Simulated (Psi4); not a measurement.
# SnTe (SMILES [Sn][Te]) at MP2/def2-TZVPD (core potential, sweep point 8)

Aim: the vertical electron affinity of SnTe at MP2/def2-TZVPD (core potential, sweep point 8), from 2 runs. 

The calculation is run with Psi4 1.11.

2 further runs of the same task are left out: 2 set aside as unsound or not needed.

## Step 1: The structure to begin with

SnTe: 2 atoms, total charge 0, spin state singlet. SMILES: `[Sn][Te]`. Geometry: a GFN2-xTB relaxation, a rough one for these elements and not checked as a minimum.

Bond lengths: Sn1–Te2 2.537 Å.

## Step 2: A single-point energy at MP2/def2-TZVPD (core potential, sweep point 8)

File calc.inp:

```
memory 1.6 GB

molecule system {
  0 1
  Sn     0.00000000     0.00000000     0.00000000
  Te     0.00000000     0.00000000     4.79380054
  units bohr
  symmetry c1
}

set {
  reference       rhf
  puream          true
  scf_type        pk
  num_frozen_docc 8
  mp2_type        conv
}

e_tot, wfn = energy("mp2/def2-TZVPD", return_wfn=True)
```

Run with:

```console
$ psi4 calc.inp calc.out -n 1
```

calc.out:

```text
[...]
    !!!  WARNING: ECP capability is in beta. Please check occupations closely.  !!!
[...]
  Running in c1 symmetry.
[...]
  Nuclear repulsion =  110.142254687968304
[...]
  Multiplicity = 1
[...]
  Nalpha       = 23
  Nbeta        = 23
[...]
    Number of basis functions: 115
[...]
   @RHF iter   1:  -479.71364527446741   -2.63392e+00   9.71766e-03 DIIS/ADIIS
[...]
   @RHF iter  16:  -480.41381273445086   -5.74119e-12   2.94840e-09 DIIS
[...]
    Orbital Energies [Eh]
    ---------------------
    Doubly Occupied:
       1A     -7.085968     2A     -5.898281     3A     -5.052595
       4A     -5.051577     5A     -5.051577     6A     -4.087305
       7A     -4.087305     8A     -4.079155     9A     -1.909386
      10A     -1.907429    11A     -1.907429    12A     -1.906170
      13A     -1.906170    14A     -1.354619    15A     -1.354619
      16A     -1.345804    17A     -1.345779    18A     -1.345779
      19A     -0.772702    20A     -0.532185    21A     -0.328648
      22A     -0.308392    23A     -0.308392
[...]
  @RHF Final Energy:  -480.41381273445086
   => Energetics <=
    Nuclear Repulsion Energy =            110.1422546879683040
    One-Electron Energy =               -1063.2576056023117417
    Two-Electron Energy =                 472.7015381798926228
    Total Energy =                       -480.4138127344508575
[...]
 Multipole Moments:
 ------------------------------------------------------------------------------------
     Multipole            Electronic (a.u.)      Nuclear  (a.u.)        Total (a.u.)
 ------------------------------------------------------------------------------------
 L = 1.  Multiply by 2.5417464519 to convert [e a0] to [Debye]
 Dipole X            :         -0.0000003            0.0000000           -0.0000003
 Dipole Y            :         -0.0000001            0.0000000           -0.0000001
 Dipole Z            :         -1.7128612            0.3783470           -1.3345142
 Magnitude           :                                                    1.3345142
[...]
	SCS-MP2 Total Energy (a.u.)        :  -481.08754091233226
	SOS-MP2 Total Energy (a.u.)        :  -480.99542961344736
	SCSN-MP2 Total Energy (a.u.)       :  -480.90016039256295
[...]
	SOS-PI-MP2 Total Energy (a.u.)     :  -481.09236575994674
[...]
	MP2 Total Energy (a.u.)            :  -481.17482736360250
[...]
```

It took 18 s on 1 thread of Intel Xeon Platinum 8175M at 2.50GHz (Skylake/Cascade Lake), shared host; peak memory 0.92 GiB.

## Step 3: The doublet anion at the same level

File job.dat:

```
memory 1600 mb

molecule m {
  -1 2
  Sn     0.00000000     0.00000000     0.00000000
  Te     0.00000000     0.00000000     4.79380054
  units au
  symmetry c1
}

set {
  basis           def2-TZVPD
  reference       uhf
  puream          true
  scf_type        pk
  num_frozen_docc 8
  mp2_type        conv
  maxiter         150
}

result, w = energy('mp2', return_wfn=True)
print_variables()
```

Run with:

```console
$ psi4 job.dat job.out -n 1
```

job.out:

```text
[...]
    !!!  WARNING: ECP capability is in beta. Please check occupations closely.  !!!
[...]
  Running in c1 symmetry.
[...]
  Nuclear repulsion =  110.142254687968304
[...]
  Multiplicity = 2
[...]
  Nalpha       = 24
  Nbeta        = 23
[...]
    Number of basis functions: 115
[...]
   @UHF iter   1:  -479.56930182481210   -2.48957e+00   1.06633e-02 DIIS/ADIIS
[...]
   @UHF iter  20:  -480.44383123099669   -1.91562e-11   9.96644e-09 DIIS
[...]
   @S^2 Observed:                7.745839277E-01
[...]
    Orbital Energies [Eh]
    ---------------------
    Alpha Occupied:
       1A     -6.890834     2A     -5.680252     3A     -4.858484
       4A     -4.856975     5A     -4.855556     6A     -3.870338
       7A     -3.867695     8A     -3.862883     9A     -1.715753
      10A     -1.714274    11A     -1.711807    12A     -1.710307
      13A     -1.709927    14A     -1.136595    15A     -1.134504
      16A     -1.132497    17A     -1.128999    18A     -1.126525
      19A     -0.585625    20A     -0.360849    21A     -0.155452
      22A     -0.142760    23A     -0.124072    24A     -0.050141
    Alpha Virtual:
      25A      0.156046    26A      0.162440    27A      0.164267
[...]
  @UHF Final Energy:  -480.44383123099669
   => Energetics <=
    Nuclear Repulsion Energy =            110.1422546879683040
    One-Electron Energy =               -1072.5776027017343495
    Two-Electron Energy =                 481.9915167827693949
    Total Energy =                       -480.4438312309966932
  UHF NO Occupations:
  HONO-2 :   22  A 1.9965672
  HONO-1 :   23  A 1.9939907
[...]
 Multipole Moments:
 ------------------------------------------------------------------------------------
     Multipole            Electronic (a.u.)      Nuclear  (a.u.)        Total (a.u.)
 ------------------------------------------------------------------------------------
 L = 1.  Multiply by 2.5417464519 to convert [e a0] to [Debye]
 Dipole X            :          0.0000002            0.0000000            0.0000002
 Dipole Y            :          0.0000002            0.0000000            0.0000002
 Dipole Z            :         -0.8546058            0.3783470           -0.4762588
 Magnitude           :                                                    0.4762588
[...]
	SCS-MP2 Total Energy (a.u.)        :  -481.11633174777319
	SOS-MP2 Total Energy (a.u.)        :  -481.02354044377171
	SCSN-MP2 Total Energy (a.u.)       :  -480.93376931612471
[...]
	SOS-PI-MP2 Total Energy (a.u.)     :  -481.12015864590086
[...]
	MP2 Total Energy (a.u.)            :  -481.20529615364711
[...]
```

It took 22 s on 1 thread of Intel Xeon Platinum 8175M at 2.50GHz (Skylake/Cascade Lake), shared host; peak memory 0.93 GiB.

## Step 4: Outcome

At MP2/def2-TZVPD (core potential, sweep point 8), 8 core orbitals frozen:

| quantity | value |
| --- | --- |
| singlet SnTe: total energy | -481.17483 Eh |
| singlet SnTe: HOMO energy (Hartree–Fock orbitals) | -8.39 eV |
| singlet SnTe: LUMO energy (Hartree–Fock orbitals) | -0.24 eV |
| singlet SnTe: HOMO–LUMO gap (Hartree–Fock orbitals) | 8.15 eV |
| singlet SnTe: correlation energy (8 core orbitals frozen) | -761.0 mEh |
| doublet anion: total energy | -481.20530 Eh |
| doublet anion: HOMO energy (Hartree–Fock orbitals) (highest over α and β) | -1.36 eV |
| doublet anion: LUMO energy (Hartree–Fock orbitals) (lowest over α and β) | 4.25 eV |
| doublet anion: correlation energy (8 core orbitals frozen) | -761.5 mEh |
| doublet anion: ⟨S²⟩ of the reference determinant | 0.775 |
| vertical electron affinity (to the doublet anion) | 0.829 eV |

**Reading.** At fixed nuclei the extra electron is bound by 0.83 eV (80.0 kJ/mol).
